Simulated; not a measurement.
A nudged elastic band was laid between two geometries of a periodic cell of 25 atoms, Sn8BrO16 (surface SnO2(110), adsorbate Br).

Method: DFT PBE, scalar-relativistic, plane waves, PAW. Settings: PAW set soft_1, cutoff 420 eV, k mesh 2x2x1, gaussian smearing 0.05 eV, spin collinear.

* movable images: 3
* climbing image: yes
* spring: 50.0 eV/Å²
* optimiser: fire
* start path: default
* force threshold: 0.05 eV/Å
* iteration limit: 36
* end points: relaxed
* atoms held: 1, 2, 4, 5, 6, 13, 14, 16, 17, 18

First end point:

```xyz
25
Lattice="6.7005 0.0000 0.0000 0.0000 6.3730 0.0000 0.0000 0.0000 17.4040" Properties=species:S:1:pos:R:3
Sn 0.000 0.000 1.000
Sn 3.350 1.593 1.000
O -0.049 0.017 3.013
O 1.297 1.593 1.000
O 3.350 0.000 2.297
O 5.404 1.593 1.000
Sn 3.325 -0.002 4.482
Sn -0.006 1.594 4.543
O 3.280 -0.189 6.626
O 4.606 1.594 4.520
O 6.762 -0.021 5.717
O 2.062 1.593 4.313
Sn 0.000 3.187 1.000
Sn 3.350 4.780 1.000
O -0.049 3.170 3.013
O 1.297 4.780 1.000
O 3.350 3.187 2.297
O 5.404 4.780 1.000
Sn 3.324 3.189 4.482
Sn -0.023 4.780 4.475
O 3.281 3.377 6.626
O 4.612 4.780 4.346
O 6.762 3.209 5.717
O 2.053 4.780 4.232
Br 2.367 4.780 7.163
```

Last end point:

Only the atoms that move by more than 0.05 Å are listed.
```
Sn8 -0.023 1.594 4.475
O9 3.281 0.190 6.626
O10 4.612 1.593 4.346
O12 2.053 1.594 4.232
Sn20 -0.006 4.780 4.543
O21 3.280 2.997 6.626
O22 4.606 4.780 4.520
O24 2.062 4.780 4.313
Br25 2.367 7.967 7.163
```

Q: What changes between the two ends?

A: The atom that moves furthest is Br25, by 3.19 Å; four of its nearest neighbours are O21 1.76, O9 1.76, O24 2.95, O23 3.14 Å at the first end and O9 1.76, O21 1.76, O12 2.95, O11 3.14 Å at the last.

Q: Give the energies along the band, and the barrier.

A: It did not converge within its limit. The highest image is number 2 of 0 to 4, 2.53 eV above the ends, which have the same energy within 2 meV. The band didn't meet its force threshold, so its energies are provisional: the largest band force was still 0.22 eV/Å, and over the last iterations the top stayed at 2.54 eV. Limits of this set-up: coarse k mesh, thin slab, slab without dipole correction.

| image | path coordinate (Å) | energy (eV) |
| --- | --- | --- |
| 0 | 0.00 | 0.00 |
| 1 | 0.99 | 1.44 |
| 2 | 1.97 | 2.53 |
| 3 | 2.96 | 1.44 |
| 4 | 3.95 | 0.00 |

Run time: 26 min on 4 threads of Arm Neoverse V1 (shared host), peak memory 3.9 GiB.
